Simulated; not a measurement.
# Y2C3: one candidate of a structure search

Aim: relax a trial structure of Y2C3 and see where it ends.

Program: an electronic-structure code. Level of theory: DFT PBE, scalar-relativistic, plane waves, PAW. These are calculated values, not measurements.

### 1 Starting point

The structure is cubic, space group Pm-3m (No. 221). The conventional cell has a = 4.617 Å, b = 4.617 Å, c = 4.617 Å, α = 90.00°, β = 90.00°, γ = 90.00°. Y (site symmetry m-3m) has 6 C at 2.31 Å as nearest neighbours. Y (site symmetry m-3m) is surrounded by 12 C at 3.26 Å. C (site symmetry 4/mmm) is surrounded by 6 Y at 2.31 to 3.26 Å.

As a file:

```cif
data_structure
_symmetry_space_group_name_H-M 'Pm-3m'
_symmetry_Int_Tables_number 221
_cell_length_a 4.6171
_cell_length_b 4.6171
_cell_length_c 4.6171
_cell_angle_alpha 90.000
_cell_angle_beta 90.000
_cell_angle_gamma 90.000
_cell_volume 98.43
loop_
_atom_site_label
_atom_site_type_symbol
_atom_site_symmetry_multiplicity
_atom_site_Wyckoff_symbol
_atom_site_fract_x
_atom_site_fract_y
_atom_site_fract_z
_atom_site_occupancy
Y1 Y 1 b 0.50000 0.50000 0.50000 1
Y2 Y 1 a 0.00000 0.00000 0.00000 1
C1 C 3 c 0.00000 0.50000 0.50000 1
```

A structure generator made this guess: random cell by space group and Wyckoff sites (Pm-3m, No. 221). The dimensions are guesses.

### 2 The guess as it stands, on a coarse mesh

Input file input.yaml:

```yaml
crystal:
  lattice:
    - [4.6171295, 0.0, 0.0]
    - [0.0, 4.6171295, 0.0]
    - [0.0, 0.0, 4.6171295]
  atoms:
    - { symbol: "Y", position: [0.5, 0.5, 0.5] }
    - { symbol: "Y", position: [0.0, 0.0, 0.0] }
    - { symbol: C, position: [0.0, 0.5, 0.5] }
    - { symbol: C, position: [0.5, 0.0, 0.5] }
    - { symbol: C, position: [0.5, 0.5, 0.0] }
basis:
  ecutwfc: 420
kpoints:
  mp_grid: { grid: [4, 4, 4] }
hamiltonian:
  xc: pbe
scf:
  occupations: { method: gaussian, width: 0.1 }
  lower_state_search: "off"
output:
  forces: true
  stress: true
  eigenvalues: true
```

The run is started by

```sh
dft run input.yaml --threads 1 --pin off --max-ram 2560MiB --backend cpu --events-out ev --progress --plain --runs-dir out
```

Log, shortened:

```text
Warning: RAYON_NUM_THREADS=1 ignored (pool sized by the plan → 1); use --threads N
[...]
Pseudopotentials: kind: paw
Pseudopotential: Y, paw, valence charge 11, recommended cutoff 420 eV (normal), Y.paw
Pseudopotential: C, paw, valence charge 4, recommended cutoff 420 eV (normal), C.paw
Functional definition: PBE
[...]
Crystal: 5 atoms, lattice volume = 98.427 Å³
Basis set: ecut = 420 eV, 1935 PW (Γ), exchange–correlation on 64×64×64 points (8 copies of the dense FFT grid, shifted against one another)
Bands: 22, of which v1, the nominal top of the filled ones, is band 17 counted from 1 (16 counted from 0)
Symmetry: 48 space group operations
Space group: Pm-3m (ITA 221), of the structure as read, at distance tolerance 4.6e-5 Å
k-points: 10 of 64
[...]
SCF iter   1: F=—  HF=-8441.761931 eV  |F-HF|=—  |Δ(HF+E_count)|=         —  Δρ=5.83e-3  dr2=2.83e-2  ethr=1.77e-3  ⟨swp⟩=4.4  Hψ=889  notcnv=0
[...]
SCF iter   6: F=-8441.760358 eV  HF=-8441.760358 eV  |F-HF|=5.62e-9  |Δ(HF+E_count)|=   7.01e-8  Δρ=3.67e-6  dr2=1.04e-8  ethr=2.94e-10  ⟨swp⟩=5.8  Hψ=809  notcnv=0
[...]
SCF converged after 6 iterations
Free energy (F): -8441.760358 eV
[...]
E sigma→0 (E₀):  -8441.753625 eV
Entropy (-TS):   -0.013466 eV (-2.693 meV/atom)
Fermi energy:    6.934877 eV
[...]
--- Forces (eV/Å), atoms counted from 1 ---
  atom   1  Y      0.00000000    -0.00000000    -0.00000000
  atom   2  Y     -0.00000000     0.00000000     0.00000000
  atom   3  C      0.00000000     0.00000000     0.00000000
  atom   4  C      0.00000000    -0.00000000    -0.00000000
  atom   5  C      0.00000000     0.00000000    -0.00000000
[...]
--- Stress (GPa, compression-positive) ---
       -8.936348       0.000000       0.000000
        0.000000      -8.936348       0.000000
        0.000000       0.000000      -8.936348
  P = ⅓ Tr σ = -8.9363 GPa (-89.363 kbar)
--- Band table (eV; the first three rows and the last of 10) ---
  k-point 0: bands = ["-36.9470", "-32.8004", "-16.7691", "-16.7691", "-16.7691", "-13.1275", "-13.1275", "-13.1275", "-2.8989", "-1.5293", "-1.5293", "5.9420", "5.9420", "5.9420", "7.3866", "7.3866", "7.3866", "8.5976", "8.5976", "8.5976", "8.6432", "8.6432"]
[...]
```

Run time: 1.1 s. Hardware: 1 thread of Arm Neoverse V2, shared host; peak memory 0.31 GiB.

Read-out: pressure -8.9 GPa, largest force 0.00 eV/Å, gap on this mesh none (metal). A cheap, loose relaxation comes first.

### 3 Spin check on a coarse mesh

input.yaml: that of step 2 with these lines changed.

```diff
@@ -8,5 +8,5 @@
     - { symbol: "Y", position: [0.0, 0.0, 0.0] }
-    - { symbol: C, position: [0.0, 0.5, 0.5] }
-    - { symbol: C, position: [0.5, 0.0, 0.5] }
-    - { symbol: C, position: [0.5, 0.5, 0.0] }
+    - { symbol: C, position: [0.0, 0.5, 0.5], spin: 1.0 }
+    - { symbol: C, position: [0.5, 0.0, 0.5], spin: 1.0 }
+    - { symbol: C, position: [0.5, 0.5, 0.0], spin: 1.0 }
 basis:
@@ -24 +24,4 @@
   eigenvalues: true
+  populations: true
+magnetization:
+  spin_polarized: true
```

The run is started by

```sh
dft run input.yaml --threads 1 --pin off --max-ram 2560MiB --backend cpu --events-out ev --progress --plain --runs-dir out
```

Log, shortened:

```text
[...]
SCF converged after 19 iterations
Magnetization: 0.0000 μB (17.0000 up, 17.0000 down)
Absolute magnetization: 0.0000 μB (∫|ρ↑−ρ↓|, with the PAW one-centre terms)
Spin contamination: 0.0000 ħ² per cell (⟨S²⟩ above its minimum at these occupations)
Per-site moments (μB) at R_I (Å): [(3.0343182450191304e-7, 0.9522829593750001), (4.421793058965052e-8, 1.346731476364912), (1.3804504683786225e-6, 0.9522829593750001), (1.3804504683394369e-6, 0.9522829593750001), (1.3804504684348138e-6, 0.9522829593750001)]
Free energy (F): -8441.760358 eV
[...]
E sigma→0 (E₀):  -8441.753625 eV
Entropy (-TS):   -0.013466 eV (-2.693 meV/atom)
Fermi energy:    6.934882 eV
[...]
--- Forces (eV/Å), atoms counted from 1 ---
  atom   1  Y      0.00000000    -0.00000000    -0.00000000
  atom   2  Y     -0.00000000    -0.00000000     0.00000000
  atom   3  C      0.00000000     0.00000000    -0.00000000
  atom   4  C      0.00000000    -0.00000000    -0.00000000
  atom   5  C      0.00000000    -0.00000000    -0.00000000
[...]
--- Stress (GPa, compression-positive) ---
       -8.936342       0.000000       0.000000
        0.000000      -8.936342       0.000000
        0.000000       0.000000      -8.936342
  P = ⅓ Tr σ = -8.9363 GPa (-89.363 kbar)
--- Band table (eV; the first three rows and the last of 20) ---
  k-point 0 ↑: bands = ["-36.9470", "-32.8004", "-16.7691", "-16.7691", "-16.7691", "-13.1275", "-13.1275", "-13.1275", "-2.8989", "-1.5293", "-1.5293", "5.9420", "5.9420", "5.9420", "7.3866", "7.3866", "7.3866", "8.5976", "8.5976", "8.5976", "8.6432", "8.6432", "8.8995", "8.8995"]
[...]
--- Löwdin populations: 5 sites ---
  site symbol       q [e]    m [muB]
     0      Y     10.7154     0.0000
     1      Y      9.8164     0.0000
     2      C      4.4614     0.0000
     3      C      4.4614     0.0000
     4      C      4.4614     0.0000
  spilling = 0.002472 (of n_electrons = 34.000000)
```

Run time: 5 s. Hardware: 1 thread of Arm Neoverse V2, shared host; peak memory 0.34 GiB.

Site by site:

| atom | Löwdin electrons |
| --- | --- |
| Y1 | 10.72 |
| Y2 | 9.82 |
| C3 | 4.46 |
| C4 | 4.46 |
| C5 | 4.46 |

The same cell is solved with trial moments on C. The largest site moment that stays is 0.00 μB and the cell's total 0.00 μB. The workflow keeps spin only above 0.25 μB on a site, so the next run goes without spin.

### 4 Rough relaxation on the coarse mesh

Input file input.yaml:

```yaml
crystal:
  lattice:
    - [4.6171295, 0.0, 0.0]
    - [0.0, 4.6171295, 0.0]
    - [0.0, 0.0, 4.6171295]
  atoms:
    - { symbol: "Y", position: [0.5, 0.5, 0.5] }
    - { symbol: "Y", position: [0.0, 0.0, 0.0] }
    - { symbol: C, position: [0.0, 0.5, 0.5] }
    - { symbol: C, position: [0.5, 0.0, 0.5] }
    - { symbol: C, position: [0.5, 0.5, 0.0] }
basis:
  ecutwfc: 420
kpoints:
  mp_grid: { grid: [4, 4, 4] }
hamiltonian:
  xc: pbe
scf:
  occupations: { method: gaussian, width: 0.1 }
  lower_state_search: "off"
output:
  forces: true
  stress: true
  eigenvalues: true
relax:
  adjacent_minimum: "off"
  f_tol: 0.04
  max_steps: 70
  cell: { stress_tol: 0.4 }
```

The run is started by

```sh
dft run input.yaml --threads 1 --pin off --max-ram 2560MiB --backend cpu --events-out ev --progress --plain --runs-dir out
```

Log:

```text
Warning: RAYON_NUM_THREADS=1 ignored (pool sized by the plan → 1); use --threads N
Engine: dft, aarch64-unknown-linux-gnu
[... 4 set-up lines as earlier in the session ...]
  parameter kappa = 0.804
  parameter beta = 0.06672455060314922
  exchange = pbe_x(kappa = kappa, mu = beta*pi^2/3)
  correlation = pbe_c(beta = beta)
Crystal: 5 atoms, lattice volume = 98.427 Å³
Basis set: ecut = 420 eV, 1935 PW (Γ), exchange–correlation on 64×64×64 points (8 copies of the dense FFT grid, shifted against one another)
Bands: 22, of which v1, the nominal top of the filled ones, is band 17 counted from 1 (16 counted from 0)
[... 2 set-up lines as earlier in the session ...]
k-points: 10 of 64
Non-local potential: Y, projectors of the file, l = 0: 3, l = 1: 2, l = 2: 2, l = 3: 1
Non-local potential: C, projectors of the file, l = 0: 2, l = 1: 2, l = 2: 1
PAW form: soft (Blöchl's): semilocal exchange-correlation on the pseudo side does not see the compensation charge
PAW one-centre angular grid: Y, 590 points (default); XC on 64 Gauss nodes
PAW one-centre angular grid: C, 110 points (default); XC on 64 Gauss nodes
Initial density: superposition of atomic densities (neutral atoms: chi_scale 0, normalization atom), corrected by the library's trained network
Initial wavefunctions: pseudopotential atomic-orbital guess
Functional: x = pbe(κ = 0.804, μ = 0.2195149727645171), c = pbe(β = 0.06672455060314922)
SCF iter   1: F=—  HF=-8441.761931 eV  |F-HF|=—  |Δ(HF+E_count)|=         —  Δρ=5.83e-3  dr2=2.83e-2  ethr=1.77e-3  ⟨swp⟩=4.4  Hψ=889  notcnv=0
preconditioner: auto → Resta (q_TF=auto, 2.285 Å⁻¹)  ε∞=10.1  [insulator: Δε(μ)=0.117 eV  Ē_g=5.258 eV  σ=0.100 eV  W_gap=0.56  n_scr=18 (ndim 8)  ℏωp=15.9 eV  f_vac=0.000  D(μ)=2.65/eV (n_scr^D=18)  ε∞_Penn≈10.1]
SCF iter   2: F=—  HF=-8441.759351 eV  |F-HF|=—  |Δ(HF+E_count)|=   2.58e-3  Δρ=2.64e-3  dr2=3.94e-3  ethr=8.32e-5  ⟨swp⟩=2.4  Hψ=383  notcnv=0
SCF iter   3: F=—  HF=-8441.760200 eV  |F-HF|=—  |Δ(HF+E_count)|=   8.49e-4  Δρ=6.75e-4  dr2=2.56e-4  ethr=1.16e-5  ⟨swp⟩=2.0  Hψ=273  notcnv=0
SCF iter   4: F=—  HF=-8441.760363 eV  |F-HF|=—  |Δ(HF+E_count)|=   1.63e-4  Δρ=8.65e-5  dr2=5.98e-6  ethr=7.54e-7  ⟨swp⟩=2.4  Hψ=323  notcnv=0
SCF iter   5: F=—  HF=-8441.760358 eV  |F-HF|=—  |Δ(HF+E_count)|=   5.84e-6  Δρ=1.36e-5  dr2=1.25e-7  ethr=1.76e-8  ⟨swp⟩=2.0  Hψ=306  notcnv=0
SCF iter   6: F=-8441.760358 eV  HF=-8441.760358 eV  |F-HF|=5.62e-9  |Δ(HF+E_count)|=   7.01e-8  Δρ=3.67e-6  dr2=1.04e-8  ethr=2.94e-10  ⟨swp⟩=5.8  Hψ=809  notcnv=0
SCF 1 converged in 6 iterations: F = -8441.760358 eV  dr2 = 1.04e-8
relax step   1: F+E_penalty+E_count = -8441.76035773 eV  Δ(F+E_penalty+E_count) = +0.000e0 eV  max|allowed force component| = 5.916e-30 eV/Å  Δτ_max = 0.0000 Å  P = -8.936 GPa  Ω = 98.427 Å³  (6 SCF iters, dr2 threshold 1.00e-7 eV, accepted)
Crystal: 5 atoms, lattice volume = 84.723 Å³
Basis set: ecut = 420 eV, 1647 PW (Γ), exchange–correlation on 64×64×64 points (8 copies of the dense FFT grid, shifted against one another)
Initial density: handed on by an earlier stage of this run
Initial wavefunctions: those handed on with the density
iter 1 solved again at ethr=4.65e-4 eV; its pass at ethr=3.10e-3 eV (dr2=1.58e-1 eV) is discarded
SCF iter   1: F=—  HF=-8442.192989 eV  |F-HF|=—  |Δ(HF+E_count)|=         —  Δρ=9.28e-3  dr2=1.59e-1  ethr=4.65e-4  ⟨swp⟩=1.0  Hψ=1261  notcnv=0
preconditioner: auto → Resta (q_TF=auto, 2.343 Å⁻¹)  ε∞=9.6  [insulator: Δε(μ)=0.250 eV  Ē_g=5.844 eV  σ=0.100 eV  W_gap=0.60  n_scr=18 (ndim 8)  ℏωp=17.1 eV  f_vac=0.000  D(μ)=4.57/eV (n_scr^D=32)  ε∞_Penn≈9.6]
SCF iter   2: F=—  HF=-8442.161975 eV  |F-HF|=—  |Δ(HF+E_count)|=   3.10e-2  Δρ=3.81e-3  dr2=3.14e-2  ethr=4.65e-4  ⟨swp⟩=1.8  Hψ=268  notcnv=0
SCF iter   3: F=—  HF=-8442.155295 eV  |F-HF|=—  |Δ(HF+E_count)|=   6.68e-3  Δρ=1.25e-3  dr2=1.30e-3  ethr=9.24e-5  ⟨swp⟩=2.0  Hψ=273  notcnv=0
SCF iter   4: F=—  HF=-8442.155323 eV  |F-HF|=—  |Δ(HF+E_count)|=   2.81e-5  Δρ=2.80e-4  dr2=6.55e-5  ethr=3.83e-6  ⟨swp⟩=2.0  Hψ=269  notcnv=0
SCF iter   5: F=—  HF=-8442.155368 eV  |F-HF|=—  |Δ(HF+E_count)|=   4.52e-5  Δρ=6.31e-5  dr2=3.14e-6  ethr=1.93e-7  ⟨swp⟩=2.3  Hψ=334  notcnv=0
SCF iter   6: F=-8442.155371 eV  HF=-8442.155371 eV  |F-HF|=3.90e-8  |Δ(HF+E_count)|=   2.76e-6  Δρ=1.00e-5  dr2=8.23e-8  ethr=1.47e-9  ⟨swp⟩=5.9  Hψ=997  notcnv=0
SCF 2 converged in 6 iterations: F = -8442.155371 eV  dr2 = 8.23e-8
relax step   2: F+E_penalty+E_count = -8442.15537127 eV  Δ(F+E_penalty+E_count) = -3.950e-1 eV  max|allowed force component| = 1.325e-29 eV/Å  Δτ_max = 0.0000 Å  P = +1.101 GPa  Ω = 84.723 Å³  energy of the carried Pulay correction = +1.257e-2 eV  (6 SCF iters, dr2 threshold 5.00e-7 eV, accepted)
Crystal: 5 atoms, lattice volume = 86.036 Å³
Basis set: ecut = 420 eV, 1743 PW (Γ), exchange–correlation on 64×64×64 points (8 copies of the dense FFT grid, shifted against one another)
iter 1 solved again at ethr=5.50e-6 eV; its pass at ethr=3.10e-3 eV (dr2=1.87e-3 eV) is discarded
SCF iter   1: F=—  HF=-8442.158208 eV  |F-HF|=—  |Δ(HF+E_count)|=         —  Δρ=1.07e-3  dr2=1.86e-3  ethr=5.50e-6  ⟨swp⟩=2.5  Hψ=1187  notcnv=0
preconditioner: auto → Resta (q_TF=auto, 2.337 Å⁻¹)  ε∞=9.8  [insulator: Δε(μ)=0.249 eV  Ē_g=5.711 eV  σ=0.100 eV  W_gap=0.61  n_scr=18 (ndim 8)  ℏωp=17.0 eV  f_vac=0.000  D(μ)=4.42/eV (n_scr^D=32)  ε∞_Penn≈9.8]
SCF iter   2: F=—  HF=-8442.157860 eV  |F-HF|=—  |Δ(HF+E_count)|=   3.49e-4  Δρ=4.20e-4  dr2=3.12e-4  ethr=5.46e-6  ⟨swp⟩=2.0  Hψ=271  notcnv=0
SCF iter   3: F=—  HF=-8442.157819 eV  |F-HF|=—  |Δ(HF+E_count)|=   4.11e-5  Δρ=1.42e-4  dr2=1.96e-5  ethr=9.18e-7  ⟨swp⟩=2.0  Hψ=271  notcnv=0
SCF iter   4: F=—  HF=-8442.157819 eV  |F-HF|=—  |Δ(HF+E_count)|=   4.50e-7  Δρ=2.66e-5  dr2=5.62e-7  ethr=5.75e-8  ⟨swp⟩=2.0  Hψ=268  notcnv=0
iter 5 did not close the SCF: its close was put off for the readings that it lacked (scf_convergence_deferred on its scf_iter line)
SCF iter   5: F=-8442.157820 eV  HF=-8442.157820 eV  |F-HF|=2.07e-8  |Δ(HF+E_count)|=   3.62e-7  Δρ=6.20e-6  dr2=3.24e-8  ethr=1.65e-9  ⟨swp⟩=2.2  Hψ=327  notcnv=0
SCF iter   6: F=-8442.157820 eV  HF=-8442.157820 eV  |F-HF|=2.06e-10  |Δ(HF+E_count)|=   2.62e-8  Δρ=1.12e-6  dr2=1.11e-9  ethr=9.53e-11  ⟨swp⟩=2.0  Hψ=635  notcnv=0
SCF 3 converged in 6 iterations: F = -8442.157820 eV  dr2 = 1.11e-9
relax step   3: F+E_penalty+E_count = -8442.15781958 eV  Δ(F+E_penalty+E_count) = -2.448e-3 eV  max|allowed force component| = 4.299e-30 eV/Å  Δτ_max = 0.0000 Å  P = -0.176 GPa  Ω = 86.036 Å³  energy of the carried Pulay correction = +1.129e-2 eV  (6 SCF iters, dr2 threshold 5.00e-7 eV, accepted)
Basis set: ecut = 420 eV, 1743 PW (Γ), exchange–correlation on 60×60×60 points (8 copies of the dense FFT grid, shifted against one another)
Initial wavefunctions: pseudopotential atomic-orbital guess (no wavefunctions were taken with the density)
iter 1 solved again at ethr=7.10e-8 eV; its pass at ethr=3.10e-3 eV (dr2=2.41e-5 eV) is discarded
SCF iter   1: F=—  HF=-8442.151472 eV  |F-HF|=—  |Δ(HF+E_count)|=         —  Δρ=2.56e-4  dr2=9.49e-6  ethr=7.10e-8  ⟨swp⟩=3.1  Hψ=1548  notcnv=0
preconditioner: auto → Resta (q_TF=auto, 2.337 Å⁻¹)  ε∞=9.8  [insulator: Δε(μ)=0.250 eV  Ē_g=5.719 eV  σ=0.100 eV  W_gap=0.61  n_scr=18 (ndim 8)  ℏωp=17.0 eV  f_vac=0.000  D(μ)=4.43/eV (n_scr^D=32)  ε∞_Penn≈9.8]
SCF iter   2: F=—  HF=-8442.151620 eV  |F-HF|=—  |Δ(HF+E_count)|=   1.49e-4  Δρ=1.32e-4  dr2=1.80e-6  ethr=2.79e-8  ⟨swp⟩=2.0  Hψ=310  notcnv=0
SCF iter   3: F=—  HF=-8442.151628 eV  |F-HF|=—  |Δ(HF+E_count)|=   7.12e-6  Δρ=2.38e-5  dr2=6.57e-8  ethr=5.30e-9  ⟨swp⟩=2.0  Hψ=310  notcnv=0
iter 4 did not close the SCF: its close was put off for the readings that it lacked (scf_convergence_deferred on its scf_iter line)
SCF iter   4: F=-8442.151628 eV  HF=-8442.151628 eV  |F-HF|=3.71e-10  |Δ(HF+E_count)|=   3.21e-7  Δρ=8.21e-7  dr2=2.11e-10  ethr=1.93e-10  ⟨swp⟩=2.0  Hψ=310  notcnv=0
iter 5 did not close the SCF: its close was put off for the readings that it lacked (scf_convergence_deferred on its scf_iter line)
SCF iter   5: F=-8442.151628 eV  HF=-8442.151628 eV  |F-HF|=1.09e-11  |Δ(HF+E_count)|=  4.55e-10  Δρ=1.44e-7  dr2=1.16e-11  ethr=1.00e-12  ⟨swp⟩=2.2  Hψ=347  notcnv=0
SCF iter   6: F=-8442.151628 eV  HF=-8442.151628 eV  |F-HF|=1.82e-12  |Δ(HF+E_count)|=  1.27e-11  Δρ=3.31e-8  dr2=6.43e-13  ethr=1.00e-12  ⟨swp⟩=1.0  Hψ=480  notcnv=0
SCF 4 converged in 6 iterations: F = -8442.151628 eV  dr2 = 6.43e-13
relax step   4: F+E_penalty+E_count = -8442.15162791 eV  Δ(F+E_penalty+E_count) = +6.192e-3 eV  max|allowed force component| = 3.734e-30 eV/Å  Δτ_max = 0.0000 Å  P = -0.295 GPa  Ω = 86.036 Å³  stress off target by 2.95e-1 GPa  SCF on the basis re-selected at this cell (its energy is not comparable with the rows above)  (6 SCF iters)
basis re-selected at this cell: Δ(F+E_penalty+E_count) = +6.192e-3 eV, ΔP = -0.119 GPa vs the last step (what re-selecting the basis moved, of the pressure what is left beyond the Pulay correction that the steps carried, after the strain that the cell walked since its last selection, with what the two solves' SCF thresholds leave and, on support functions, any second-order correction that the steps lacked; it is no measure of the basis error at this ecutwfc). The dense FFT grid was sized anew with the basis: this SCF ran on 30×30×30 points, the steps before it on 32×32×32, so part of this shift can come from that change (see relax.cell in the input reference). This SCF's stress stands 2.95e-1 GPa from its target on what of the cell is left free (relax.cell.stress_tol is 4.00e-1 GPa) and its largest allowed force component is 3.73e-30 eV/Å (relax.f_tol is 4.00e-2 eV/Å): within both
SCF converged after 6 iterations
Free energy (F): -8442.151628 eV
Harris-Foulkes:  -8442.151628 eV  (|F-HF|=1.82e-12)
Internal energy: -8442.129456 eV  (E = F + TS)
E sigma→0 (E₀):  -8442.140542 eV
Entropy (-TS):   -0.022171 eV (-4.434 meV/atom)
Fermi energy:    8.503777 eV
--- Per-component energies (eV) ---
  E_band       = -209.476004
  E_kinetic    = 854.397027
  E_local      = -1460.317497  (includes V_loc(G=0)·N_el)
  E_nonlocal   = 183.844647
  E_hartree    = 452.047741
  E_xc         = -485.679763
  E_vxc        = -569.808963  (∫ρ·V_xc dr)
  E_paw        = -5944.666328  (= ΣΔE_a)
  E_vpaw       = -121.686720  (= ΣTr[D̂ρ^β])
  E_aug_tail   = 0.000020  (compensation charges beyond the density's cutoff)
  E_ewald      = -2041.755305
  E_smearing   = -0.022171  (= −TS)
  E_closure    = 0.000000  (closes the sum)
  Σ components = -8442.151628   (vs F -8442.151628, Δ=0.00e0)
--- Forces (eV/Å), atoms counted from 1 ---
  atom   1  Y     -0.00000000     0.00000000     0.00000000
  atom   2  Y      0.00000000    -0.00000000    -0.00000000
  atom   3  C      0.00000000     0.00000000    -0.00000000
  atom   4  C     -0.00000000     0.00000000    -0.00000000
  atom   5  C     -0.00000000    -0.00000000     0.00000000
  max |Σ_I F_I| component: 7.63e-30 eV/Å
--- Stress (GPa, compression-positive) ---
       -0.295150       0.000000       0.000000
        0.000000      -0.295150       0.000000
        0.000000       0.000000      -0.295150
  P = ⅓ Tr σ = -0.2951 GPa (-2.951 kbar)
--- Band table (eV; the first three rows and the last of 10) ---
  k-point 0: bands = ["-34.9804", "-30.9959", "-14.8277", "-14.8277", "-14.8277", "-11.5054", "-11.5054", "-11.5054", "-1.8366", "-0.3363", "-0.3363", "7.3890", "7.3890", "7.3890", "8.7533", "8.7533", "8.7533", "10.3296", "10.3296", "10.4368", "10.4368", "10.4368"]
  k-point 1: bands = ["-34.9798", "-30.9950", "-14.8442", "-14.8250", "-14.8250", "-11.5897", "-11.5024", "-11.5024", "-1.4683", "-0.2768", "0.0099", "6.7404", "7.2226", "7.2226", "7.7040", "7.8508", "7.8508", "8.6242", "10.2959", "10.2959", "10.7767", "10.8923"]
  k-point 2: bands = ["-34.9792", "-30.9941", "-14.8606", "-14.8223", "-14.8223", "-11.6707", "-11.4993", "-11.4993", "-1.1257", "-0.2145", "0.5160", "6.3847", "6.9106", "7.0997", "7.1930", "7.1930", "7.1978", "7.1978", "10.2408", "10.2408", "11.1689", "11.6485"]
  k-point 9: bands = ["-34.9770", "-30.9901", "-14.8513", "-14.8513", "-14.8513", "-11.6450", "-11.6450", "-11.6450", "0.8032", "0.8032", "0.8032", "5.1927", "5.1927", "5.1927", "6.2177", "6.5268", "6.5268", "10.2657", "10.2657", "10.2657", "11.5153", "11.5153"]
--- Relaxed structure (3 steps of the walk, 3 accepted, 1 SCFs on fresh bases) ---
  F+E_penalty+E_count = -8442.15162791 eV   max|allowed force component| = 3.734e-30 eV/Å   (the final SCF, on the basis selected at the relaxed cell)
  cell:  # Å, volume = 86.0365 Å³
    - [4.414629103867156, -4.044452883213195e-33, 2.5679065925163143e-34]
    - [-4.1728482128390106e-33, 4.414629103867156, -2.5679065925163143e-34]
    - [0.0, -2.5679065925163143e-34, 4.414629103867156]
  atoms:
    - { symbol: Y, position: [0.5, 0.5, 0.5] }
    - { symbol: Y, position: [-6.865217231104702e-36, -1.564226710878396e-36, 8.863951361610389e-36] }
    - { symbol: C, position: [1.7032690851722483e-35, 0.5, 0.5] }
    - { symbol: C, position: [0.5, -1.9987341305743066e-36, 0.5] }
    - { symbol: C, position: [0.5, 0.5, -1.1297192911851886e-36] }
```

It took 4.5 s on 1 thread of Arm Neoverse V2, shared host; peak memory 0.33 GiB.

The steps of the relaxation:

```
step  energy from step 1 (eV/cell)  largest force component (eV/Å)  pressure (GPa)  volume (Å³)
   1                        0.0000                          0.0000           -8.94        98.43
   2                       -0.3950                          0.0000            1.10        84.72
   3                       -0.3975                          0.0000           -0.18        86.04
   4                       -0.3913                          0.0000           -0.30        86.04
```

Step 1 is the start. Step 4 repeats the geometry before it on a plane-wave basis chosen anew for that cell, so its energy need not be comparable with the rows above.

|  | before | after | change |
| --- | --- | --- | --- |
| a (Å) | 4.617 | 4.415 | -4.4 % |
| b (Å) | 4.617 | 4.415 | -4.4 % |
| c (Å) | 4.617 | 4.415 | -4.4 % |
| volume (Å³/atom) | 19.69 | 17.21 | -12.6 % |
| shortest distance (Å) | 2.309 | 2.207 | -4.4 % |
| space group (0.01 Å) | Pm-3m | Pm-3m | same |

Forces and stress were held to the start's 48 operations: a distortion of lower symmetry was not tested.

(Part 1 of 2 ends here.)
